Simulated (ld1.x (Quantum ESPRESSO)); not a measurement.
# Actinium: generating and testing a PAW potential

Task: generate the file, and judge it by its errors in other configurations, its logarithmic derivatives, its ghosts and its cutoff.

Method: ld1.x (Quantum ESPRESSO) 7.5, PBE, scalar-relativistic.

### Step 1. Starting point

The settings as typed:

* element: actinium (Ac, Z = 89)
* type: PAW
* frozen core: [Xe] 4f14 5d10
* valence charge: 11
* reference configuration: 5f0 6s2 6p6 6d1 7s1 7p0 (charge +1)
* partial waves: 6s (bound): rcut 2.00, rcutus 2.35 bohr; 7s (bound): rcut 2.00, rcutus 2.35 bohr; 6p (bound): rcut 3.05, rcutus 3.80 bohr; 7p (bound, empty): rcut 3.05, rcutus 3.80 bohr; 6d (bound): rcut 1.95, rcutus 2.60 bohr; 6d channel at 1.55 Ry: rcut 1.95, rcutus 2.60 bohr; 5f (bound, empty): rcut 2.35, rcutus 2.60 bohr; 5f channel at 1.7 Ry: rcut 2.35, rcutus 2.60 bohr
* local potential: all-electron potential smoothed inside 3.70 bohr (lloc = -1)
* core correction: Bessel-smoothed model core, default radius (core density twice the valence density)
* augmentation charge: BESSEL, radius 1.65 bohr

An earlier all-electron run gives the scale for the radii.

All-electron outer shells of the reference configuration (PBE, scalar-relativistic, ld1.x):

```json
{"shell": "5p", "level (eV)": "-180.95", "outermost node (bohr)": "0.43", "outermost maximum (bohr)": "0.75"}
{"shell": "5d", "level (eV)": "-85.94", "outermost node (bohr)": "0.45", "outermost maximum (bohr)": "0.86"}
{"shell": "6s", "level (eV)": "-46.37", "outermost node (bohr)": "0.84", "outermost maximum (bohr)": "1.45"}
{"shell": "6p", "level (eV)": "-25.87", "outermost node (bohr)": "0.95", "outermost maximum (bohr)": "1.75"}
{"shell": "7s", "level (eV)": "-8.67", "outermost node (bohr)": "1.89", "outermost maximum (bohr)": "3.57"}
{"shell": "6d", "level (eV)": "-7.45", "outermost node (bohr)": "1.17", "outermost maximum (bohr)": "2.55"}
{"shell": "5f", "level (eV)": "-5.60", "outermost node (bohr)": "0.47", "outermost maximum (bohr)": "1.25"}
{"shell": "7p", "level (eV)": "-5.14", "outermost node (bohr)": "2.36", "outermost maximum (bohr)": "4.71"}
```

### Step 2. Generating the potential

Input file Ac.in:

```
 &input
   title='Ac', zed=89., rel=1, dft='PBE', iswitch=3,
   config='[Rn] 5f0 6d1 7s1 7p0',
   nld=4, rlderiv=4.10, eminld=-5.0, emaxld=5.0, deld=0.02
 /
 &inputp
   pseudotype=3, lpaw=.true., tm=.true., lloc=-1, rcloc=3.70,
   nlcc=.true., new_core_ps=.true.,
   which_augfun='BESSEL', rmatch_augfun=1.65,
   file_pseudopw='Ac.UPF', file_wfcaegen='ae.wfc', file_wfcncgen='nc.wfc', file_beta='beta', file_chi='chi', file_wfcusgen='us.wfc'
 /
8
6S  1  0   2.00   0.00  2.00  2.35  0.0
7S  2  0   1.00   0.00  2.00  2.35  0.0
6P  2  1   6.00   0.00  3.05  3.80  0.0
7P  3  1   0.00   0.00  3.05  3.80  0.0
6D  3  2   1.00   0.00  1.95  2.60  0.0
6D  3  2   0.00   1.55  1.95  2.60  0.0
5F  4  3   0.00   0.00  2.35  2.60  0.0
5F  4  3   0.00   1.70  2.35  2.60  0.0
 &test
   configts(1)='5f0 6s2 6p6 6d1 7s1 7p0'
 /
```

Launch:

```bash
ld1.x < Ac.in > Ac.out
```

What the program wrote to Ac.out (without the banner and most projector matrices):

```text
     Program LD1 v.7.5
     --------------------------- All-electron run ----------------------------

     Ac
     scalar relativistic calculation

     atomic number is 89.00
     dft =PBE   lsd =0 sic =0 latt =0  beta=0.20 tr2=1.0E-14
     Exchange-correlation= PBE
                           (   1   4   3   4   0   0   0)
     mesh =1289 r(mesh) = 100.62127 a.u. xmin = -7.00 dx = 0.01250
     1 Ry =  13.60569312 eV, c = 137.03599908

     n l     nl                  e(Ry)          e(Ha)          e(eV)
     1 0     1S 1( 2.00)     -7873.9469     -3936.9734   -107130.5050
     2 0     2S 1( 2.00)     -1453.9216      -726.9608    -19781.6110
     2 1     2P 1( 6.00)     -1220.3546      -610.1773    -16603.7697
     3 0     3S 1( 2.00)      -362.8824      -181.4412     -4937.2672
     3 1     3P 1( 6.00)      -297.5054      -148.7527     -4047.7677
     4 0     4S 1( 2.00)       -90.4910       -45.2455     -1231.1922
     4 1     4P 1( 6.00)       -69.1188       -34.5594      -940.4088
     3 2     3D 1(10.00)      -238.0506      -119.0253     -3238.8430
     5 0     5S 1( 2.00)       -19.7421        -9.8711      -268.6052
     5 1     5P 1( 6.00)       -13.2996        -6.6498      -180.9506
     4 2     4D 1(10.00)       -46.6771       -23.3385      -635.0741
     6 0     6S 1( 2.00)        -3.4081        -1.7041       -46.3699
     5 2     5D 1(10.00)        -6.3162        -3.1581       -85.9369
     4 3     4F 1(14.00)       -22.5339       -11.2670      -306.5896
     6 1     6P 1( 6.00)        -1.9017        -0.9508       -25.8735
     5 3     5F 1( 0.00)        -0.4113        -0.2056        -5.5956
     6 2     6D 1( 1.00)        -0.5474        -0.2737        -7.4472
     7 0     7S 1( 1.00)        -0.6374        -0.3187        -8.6719
     7 1     7P 1( 0.00)        -0.3779        -0.1889        -5.1411

     final scf error:  2.8E-15 reached in  31 iterations

     Etot =  -51407.302174 Ry,  -25703.651087 Ha, -699431.977666 eV

     Ekin =   59734.904844 Ry,   29867.452422 Ha,  812734.784038 eV
     Encl = -129486.194831 Ry,  -64743.097415 Ha,-1761749.430532 eV
     Eh   =   19233.290996 Ry,    9616.645498 Ha,  261682.255032 eV
     Exc  =    -889.303183 Ry,    -444.651592 Ha,  -12099.586204 eV

     normalization and overlap integrals

     s(1S/1S) =  1.000000  <r> =   0.0143  <r2> =    0.0003  r(max) =   0.0086
     s(2S/2S) =  1.000000  <r> =   0.0602  <r2> =    0.0043  r(max) =   0.0510
     s(2P/2P) =  1.000000  <r> =   0.0556  <r2> =    0.0038  r(max) =   0.0428
     s(3S/3S) =  1.000000  <r> =   0.1552  <r2> =    0.0276  r(max) =   0.1439
     s(3P/3P) =  1.000000  <r> =   0.1588  <r2> =    0.0293  r(max) =   0.1457
     s(4S/4S) =  1.000000  <r> =   0.3376  <r2> =    0.1286  r(max) =   0.3203
     s(4P/4P) =  1.000000  <r> =   0.3625  <r2> =    0.1492  r(max) =   0.3409
     s(3D/3D) =  1.000000  <r> =   0.1442  <r2> =    0.0243  r(max) =   0.1193
     s(5S/5S) =  1.000000  <r> =   0.7139  <r2> =    0.5696  r(max) =   0.6780
     s(5P/5P) =  1.000000  <r> =   0.8046  <r2> =    0.7266  r(max) =   0.7493
     s(4D/4D) =  1.000000  <r> =   0.3773  <r2> =    0.1639  r(max) =   0.3452
     s(6S/6S) =  1.000000  <r> =   1.5989  <r2> =    2.8549  r(max) =   1.4533
     s(5D/5D) =  1.000000  <r> =   0.9606  <r2> =    1.0492  r(max) =   0.8597
     s(4F/4F) =  1.000000  <r> =   0.3787  <r2> =    0.1688  r(max) =   0.3009
     s(6P/6P) =  1.000000  <r> =   1.9681  <r2> =    4.3548  r(max) =   1.7531
     s(5F/5F) =  1.000000  <r> =   1.9274  <r2> =    4.8450  r(max) =   1.2509
     s(6D/6D) =  1.000000  <r> =   3.1907  <r2> =   11.7943  r(max) =   2.5507
     s(7S/7S) =  1.000000  <r> =   4.0105  <r2> =   17.9794  r(max) =   3.5746
     s(7P/7P) =  1.000000  <r> =   5.2970  <r2> =   31.3655  r(max) =   4.7061

     ------------------------ End of All-electron run ------------------------

     --------------------- Generating PAW atomic setup --------------------

      Generating local potential from pseudized AE potential:
      Matching radius rcloc =   3.7000

      Local pseudo, rcloc= 3.711 Estimated cut-off energy=     1.69 Ry

      Computing core charge for nlcc:

       r > 1.30 : true rho core
      Core charge pseudized with two Bessel functions
      Integrated core pseudo-charge :  24.31
      Wfc-us  6S rcutus= 2.366  Estimated cut-off energy=     9.76 Ry
      Wfc-us  7S rcutus= 2.366  Estimated cut-off energy=    19.22 Ry
      Wfc-us  6P rcutus= 3.805  Estimated cut-off energy=     6.19 Ry
      Wfc-us  7P rcutus= 3.805  Estimated cut-off energy=    11.62 Ry
      Wfc-us  6D rcutus= 2.615  Estimated cut-off energy=    16.24 Ry
      Wfc-us  6D rcutus= 2.615  Estimated cut-off energy=    23.29 Ry
      Wfc-us  5F rcutus= 2.615  Estimated cut-off energy=    23.14 Ry
      Wfc-us  5F rcutus= 2.615  Estimated cut-off energy=    21.17 Ry

     Required augmentation: BESSEL   radius:    1.650000
     Suggested rho cutoff for augmentation:  55.60 Ry

     Estimated PAW energy = -936.996629 Ryd

     The PAW screened D coefficients
     0.44979     0.40872     0.00000     0.00000     0.00000     0.00000
     0.00000     0.00000
     0.40872     0.10737     0.00000     0.00000     0.00000     0.00000
     0.00000     0.00000
     0.00000     0.00000    -1.33631     0.28220     0.00000     0.00000
     0.00000     0.00000
     0.00000     0.00000     0.28220    -0.07177     0.00000     0.00000
     0.00000     0.00000
     0.00000     0.00000     0.00000     0.00000    -0.19059    -0.19247
     0.00000     0.00000
     0.00000     0.00000     0.00000     0.00000    -0.19247    -0.24730
     0.00000     0.00000
     0.00000     0.00000     0.00000     0.00000     0.00000     0.00000
    -1.23298     0.11705
     0.00000     0.00000     0.00000     0.00000     0.00000     0.00000
     0.11705     0.30133

     The PAW descreened D coefficients (US)
    -2.03888    -0.78001     0.00000     0.00000     0.00000     0.00000
     0.00000     0.00000
    -0.78001    -0.45747     0.00000     0.00000     0.00000     0.00000
     0.00000     0.00000
     0.00000     0.00000     1.61302    -1.24779     0.00000     0.00000
     0.00000     0.00000
     0.00000     0.00000    -1.24779    -3.29056     0.00000     0.00000
     0.00000     0.00000
     0.00000     0.00000     0.00000     0.00000    -0.21973    -0.23454
     0.00000     0.00000
     0.00000     0.00000     0.00000     0.00000    -0.23454    -0.31258
     0.00000     0.00000
     0.00000     0.00000     0.00000     0.00000     0.00000     0.00000
     1.29990     1.66129
     0.00000     0.00000     0.00000     0.00000     0.00000     0.00000
     1.66129     1.10686

     ------------------- End of pseudopotential generation -------------------

     [... the all-electron block is printed once more ...]


     Computing logarithmic derivative in   4.07607
     Computing logarithmic derivative in   4.07607
     Computing the partial wave expansion
     R is outside the sphere for l=    0 j= 0.00
     R is outside the sphere for l=    0 j= 0.00
     R is outside the sphere for l=    1 j= 0.00
     R is outside the sphere for l=    1 j= 0.00
     R is outside the sphere for l=    2 j= 0.00
     R is outside the sphere for l=    2 j= 0.00
     R is outside the sphere for l=    3 j= 0.00
     R is outside the sphere for l=    3 j= 0.00

     ---------------------- Testing the pseudopotential ----------------------

     Ac
     scalar relativistic calculation

     atomic number is 89.00   valence charge is 11.00
     dft = SLA  PW   PBX  PBC   lsd =0 sic =0 latt =0  beta=0.20 tr2=1.0E-14
     mesh =1289 r(mesh) = 100.62127 xmin = -7.00 dx = 0.01250

     n l     nl             e AE (Ry)        e PS (Ry)    De AE-PS (Ry)
     4 3     5F   1( 0.00)       -0.41127       -0.41125       -0.00003
     1 0     6S   1( 2.00)       -3.40813       -3.40810       -0.00002
     2 1     6P   1( 6.00)       -1.90167       -1.90164       -0.00002
     3 2     6D   1( 1.00)       -0.54736       -0.54735       -0.00001
     2 0     7S   1( 1.00)       -0.63738       -0.63737       -0.00000
     3 1     7P   1( 0.00)       -0.37786       -0.37787        0.00000

     eps = 1.9E-15  iter =  6

     Etot =  -51407.302174 Ry,  -25703.651087 Ha, -699431.977666 eV
     Etotps =  -936.996629 Ry,    -468.498314 Ha,  -12748.488590 eV

     Ekin =     121.341278 Ry,      60.670639 Ha,    1650.932188 eV
     Encl =    -210.591568 Ry,    -105.295784 Ha,   -2865.244251 eV
     Ehrt =      41.556948 Ry,      20.778474 Ha,     565.411087 eV
     Ecxc =    -889.303287 Ry,    -444.651643 Ha,  -12099.587614 eV
     (Ecc =     -60.134249 Ry,     -30.067124 Ha,    -818.168138 eV)

     ---------------------- End of pseudopotential test ----------------------
```

It took 1.8 s on 1 thread of Neoverse-V2, shared host. (Generation and the later configuration tests together.)

All-electron and pseudo partial waves u(r) = r·R(r), from the program's wave files:

```tsv
r (bohr)	5f AE	5f PS	6d AE	6d PS
0.190	-0.2960	0.0004	0.0660	0.0018
0.380	-0.1931	0.0059	0.0929	0.0141
0.570	0.2003	0.0272	-0.1868	0.0447
0.760	0.5062	0.0753	-0.2795	0.0967
0.950	0.6722	0.1549	-0.1923	0.1682
1.140	0.7369	0.2600	-0.0271	0.2526
1.330	0.7427	0.3743	0.1477	0.3408
1.520	0.7173	0.4759	0.3007	0.4235
1.710	0.6759	0.5455	0.4214	0.4934
1.900	0.6274	0.5733	0.5089	0.5468
2.090	0.5767	0.5624	0.5670	0.5834
2.280	0.5269	0.5257	0.6007	0.6055
2.470	0.4798	0.4799	0.6153	0.6158
2.660	0.4360	0.4360	0.6155	0.6155
2.850	0.3960	0.3960	0.6052	0.6052
3.040	0.3597	0.3597	0.5872	0.5872
3.230	0.3268	0.3268	0.5639	0.5639
3.420	0.2972	0.2972	0.5372	0.5372
3.610	0.2703	0.2703	0.5083	0.5083
3.800	0.2460	0.2460	0.4782	0.4782
3.990	0.2240	0.2240	0.4476	0.4476
4.180	0.2039	0.2039	0.4170	0.4170
4.370	0.1856	0.1856	0.3870	0.3870
4.560	0.1689	0.1689	0.3579	0.3579
4.750	0.1537	0.1537	0.3298	0.3298
4.940	0.1399	0.1399	0.3031	0.3031
```

### Step 3. Configuration tests

Input file Ac.test.in:

```
 &input
   title='Ac', zed=89., rel=1, dft='PBE', iswitch=2,
   config='[Rn] 5f0 6d1 7s1 7p0'
 /
 &test
   file_pseudo='Ac.UPF', nconf=8,
   configts(1)='5f0 6s2 6p6 6d1 7s1 7p0',
   configts(2)='5f0 6s2 6p6 6d1 7s2 7p0',
   configts(3)='5f0 6s2 6p6 6d1 7s0 7p0',
   configts(4)='5f0 6s2 6p6 6d0 7s0 7p0',
   configts(5)='5f0 6s2 6p6 6d1.5 7s1.5 7p0',
   configts(6)='5f0 6s2 6p6 6d1 7s1.5 7p0',
   configts(7)='5f0 6s2 6p6 6d2 7s1 7p0',
   configts(8)='5f0 6s2 6p6 6d2 7s0 7p0'
 /
```

Launch:

```bash
ld1.x < Ac.test.in > Ac.test.out
```

Ac.test.out, the pseudopotential blocks, each with the warnings that came before it:

```text
     ---------------------- Testing the pseudopotential ----------------------

     Ac
     scalar relativistic calculation

     atomic number is 89.00   valence charge is 11.00
     dft =SLA  PW   PBX  PBC   lsd =0 sic =0 latt =0  beta=0.20 tr2=1.0E-14
     mesh =1289 r(mesh) = 100.62127 xmin = -7.00 dx = 0.01250

     n l     nl             e AE (Ry)        e PS (Ry)    De AE-PS (Ry)
     4 3     5F   1( 0.00)       -0.41127       -0.41125       -0.00003
     1 0     6S   1( 2.00)       -3.40813       -3.40810       -0.00002
     2 1     6P   1( 6.00)       -1.90167       -1.90164       -0.00002
     3 2     6D   1( 1.00)       -0.54736       -0.54735       -0.00001
     2 0     7S   1( 1.00)       -0.63738       -0.63737       -0.00000
     3 1     7P   1( 0.00)       -0.37786       -0.37787        0.00000

     eps = 1.9E-15  iter =  6

     Etot =  -51407.302175 Ry,  -25703.651087 Ha, -699431.977668 eV
     Etotps =  -936.996629 Ry,    -468.498314 Ha,  -12748.488590 eV

     Ekin =     121.341278 Ry,      60.670639 Ha,    1650.932188 eV
     Encl =    -210.591568 Ry,    -105.295784 Ha,   -2865.244251 eV
     Ehrt =      41.556948 Ry,      20.778474 Ha,     565.411087 eV
     Ecxc =    -889.303287 Ry,    -444.651643 Ha,  -12099.587614 eV
     (Ecc =     -60.134249 Ry,     -30.067124 Ha,    -818.168138 eV)

     ---------------------- End of pseudopotential test ----------------------

     ---------------------- Testing the pseudopotential ----------------------

     Ac
     scalar relativistic calculation

     atomic number is 89.00   valence charge is 11.00
     dft =SLA  PW   PBX  PBC   lsd =0 sic =0 latt =0  beta=0.20 tr2=1.0E-14
     mesh =1289 r(mesh) = 100.62127 xmin = -7.00 dx = 0.01250

     n l     nl             e AE (Ry)        e PS (Ry)    De AE-PS (Ry)
     4 3     5F   1( 0.00)        0.00119        0.00154       -0.00036
     1 0     6S   1( 2.00)       -2.98315       -2.98534        0.00218
     2 1     6P   1( 6.00)       -1.47887       -1.48183        0.00296
     3 2     6D   1( 1.00)       -0.16552       -0.16577        0.00025
     2 0     7S   1( 2.00)       -0.28994       -0.29026        0.00032
     3 1     7P   1( 0.00)       -0.08705       -0.08633       -0.00072

     eps = 8.3E-15  iter = 15

     Etot =  -51407.762214 Ry,  -25703.881107 Ha, -699438.236826 eV
     Etotps =  -937.457035 Ry,    -468.728517 Ha,  -12754.752728 eV
     dEtot_ae =      -0.460040 Ry
     dEtot_ps =      -0.460406 Ry,   Delta E=       0.000366 Ry

     Ekin =     121.791502 Ry,      60.895751 Ha,    1657.057804 eV
     Encl =    -215.572816 Ry,    -107.786408 Ha,   -2933.017573 eV
     Ehrt =      45.906689 Ry,      22.953344 Ha,     624.592318 eV
     Ecxc =    -889.582410 Ry,    -444.791205 Ha,  -12103.385277 eV
     (Ecc =     -60.134249 Ry,     -30.067124 Ha,    -818.168138 eV)

     ---------------------- End of pseudopotential test ----------------------

     Warning: n=1, l=0 expected 0 nodes, found 1
     ---------------------- Testing the pseudopotential ----------------------

     Ac
     scalar relativistic calculation

     atomic number is 89.00   valence charge is 11.00
     dft =SLA  PW   PBX  PBC   lsd =0 sic =0 latt =0  beta=0.20 tr2=1.0E-14
     mesh =1289 r(mesh) = 100.62127 xmin = -7.00 dx = 0.01250

     n l     nl             e AE (Ry)        e PS (Ry)    De AE-PS (Ry)
     4 3     5F   1( 0.00)       -0.89156       -0.88739       -0.00418
     1 0     6S   1( 2.00)       -3.90100       -3.89844       -0.00257
     2 1     6P   1( 6.00)       -2.38775       -2.38391       -0.00384
     3 2     6D   1( 1.00)       -0.98186       -0.98117       -0.00068
     2 0     7S   1( 0.00)       -1.02311       -1.02278       -0.00033
     3 1     7P   1( 0.00)       -0.70823       -0.71473        0.00650  !

     eps = 9.9E-15  iter = 28

     Etot =  -51406.475331 Ry,  -25703.237666 Ha, -699420.727891 eV
     Etotps =  -936.169916 Ry,    -468.084958 Ha,  -12737.240589 eV
     dEtot_ae =       0.826843 Ry
     dEtot_ps =       0.826713 Ry,   Delta E=       0.000130 Ry

     Ekin =     120.400673 Ry,      60.200336 Ha,    1638.134602 eV
     Encl =    -204.546670 Ry,    -102.273335 Ha,   -2782.999222 eV
     Ehrt =      36.973123 Ry,      18.486562 Ha,     503.044968 eV
     Ecxc =    -888.997042 Ry,    -444.498521 Ha,  -12095.420937 eV
     (Ecc =     -60.134249 Ry,     -30.067124 Ha,    -818.168138 eV)

     ---------------------- End of pseudopotential test ----------------------
```

5 tests gave no usable energy difference (5f0 6s2 6p6 6d0 7s0 7p0; 5f0 6s2 6p6 6d1.5 7s1.5 7p0; 5f0 6s2 6p6 6d1 7s1.5 7p0; 5f0 6s2 6p6 6d2 7s1 7p0; others); the test run stopped with "negative rho".

The tests as a table, with energies relative to 5f0 6s2 6p6 6d1 7s1 7p0. A star marks tests that logged a warning.

| valence configuration | charge | ΔE all-electron (eV) | error AE − PS (meV) |
| --- | --- | --- | --- |
| 5f0 6s2 6p6 6d1 7s2 7p0 | 0 | -6.259 | +5.0 |
| 5f0 6s2 6p6 6d1 7s0 7p0 * | +2 | 11.250 | +1.8 |

### Step 4. Scattering by logarithmic derivatives

Taken from the files of the generation run. The phase is arctan(r·u′/u) with u = r·R, unwrapped, with energies in Ry. A pole is an energy at which the radial function vanishes at the test radius. The pseudo phase is shifted by a multiple of π to meet the all-electron one at the reference energy. Levels narrower than the energy grid can be missing from the poles. The last column is the largest difference on the grid between −1 and +1 Ry.

```tsv
channel	radius (bohr)	reference (Ry)	poles AE	poles PS	window around the reference with phases within 0.05 rad (Ry)	largest difference near zero (rad)
s	4.08	-0.64	-3.41, 0.24, 4.28	-3.41, 0.23, 3.66	below 1.5	0.009
p	4.08	-0.38	-1.86, 1.20	-1.86, 0.73	below -0.1	0.137
d	4.08	-0.55	-0.22, 2.79	-0.22, 2.78	below 4.6	0.000
f	4.08	-0.41	-0.35, 1.72	-0.35, 1.72	below 0.1	0.216
```

Phases (rad) along the scan:

```tsv
E (Ry)	f AE	f PS	d AE	d PS
-5.00	1.460	1.460	1.455	1.455
-4.48	1.453	1.454	1.447	1.447
-3.96	1.446	1.446	1.438	1.438
-3.44	1.436	1.437	1.426	1.426
-2.92	1.424	1.425	1.411	1.411
-2.40	1.408	1.410	1.389	1.389
-1.88	1.386	1.388	1.353	1.353
-1.36	1.349	1.353	1.280	1.280
-0.84	1.267	1.275	0.923	0.923
-0.32	-1.650	-1.641	-1.494	-1.494
0.20	-2.114	-2.051	-1.752	-1.753
0.72	-3.960	-3.783	-2.072	-2.072
1.24	-4.576	-4.568	-3.911	-3.911
1.76	-4.720	-4.720	-4.516	-4.516
2.28	-4.821	-4.811	-4.647	-4.647
2.80	-5.004	-4.919	-4.714	-4.714
3.32	-6.561	-5.174	-4.768	-4.769
3.84	-7.627	-6.523	-4.833	-4.836
4.36	-7.765	-7.477	-4.969	-4.982
4.88	-7.825	-7.662	-5.867	-6.139
```

### Step 5. Plane-wave convergence, by spherical Bessel functions

A separate test, outside the generator: the pseudo-atom's Hamiltonian at the reference potential is diagonalised in spherical Bessel functions j_l(qr) that vanish at 20 bohr, with q² up to the cutoff.

All-electron valence levels (Ry): 6s -3.4081, 7s -0.6374, 6p -1.9017, 7p -0.3779, 6d -0.5474, 5f -0.4113. The lowest levels of each channel (Ry) by cutoff; the last column sums, over occupied levels, occupation times the distance from the level at 400 Ry. A positive value at high cutoff is not a bound level.

```tsv
cutoff (Ry)	s #1	s #2	p #1	p #2	d #1	f #1	Σ f·Δε (mRy)
8	-3.4039	-0.6329	-1.9015	-0.3698	-0.5398	-0.1298	21.6
10	-3.4076	-0.6357	-1.9016	-0.3771	-0.5448	-0.2693	5.8
12	-3.4079	-0.6367	-1.9017	-0.3773	-0.5467	-0.3412	2.1
15	-3.4079	-0.6372	-1.9017	-0.3778	-0.5473	-0.3983	1.0
18	-3.4081	-0.6374	-1.9017	-0.3779	-0.5474	-0.4094	0.3
21	-3.4081	-0.6374	-1.9017	-0.3779	-0.5474	-0.4108	0.2
400	-3.4081	-0.6375	-1.9017	-0.3779	-0.5474	-0.4113	0.0
```

The sum stays within 10 mRy from 10 Ry and within 1 mRy from 15 Ry. The sum leaves out empty levels, which can need more. Ghost test: no level below the all-electron spectrum of its channel (s, p, d, f tested).

### Step 6. What came out

| quantity | value |
| --- | --- |
| cutoffs for 10 and 1 mRy, occupied levels | 10 Ry and 15 Ry |
| bound ghosts | none found |
| largest test error (AE − PS) | +5.0 meV, for 5f0 6s2 6p6 6d1 7s2 7p0 (5 tests unsolved) |
| largest phase difference near zero energy, channels read | 0.216 rad |
| lowest eigenvalue of the overlap (Bessel basis) | 0.094 (p) |

**Reading.** The worst unpolarised test, 5f0 6s2 6p6 6d1 7s2 7p0, is off by 5.0 meV on 6.3 eV; by total energies transferability rates as very good where solved. The test run broke off, so later configurations gave nothing; the verdict rests on few tests. By its cutoff, 10 Ry for the looser tolerance, it is soft on the atom at that tolerance. That counts occupied waves only; other projectors can need more. No bound ghost shows below the valence levels. Of the channels read, f scatters worst near zero energy, by up to 0.22 rad. In the p channel the atom's pole at 1.20 Ry sits lower, at 0.73 Ry, in the pseudo curve. All of this concerns the isolated atom, not yet a solid.
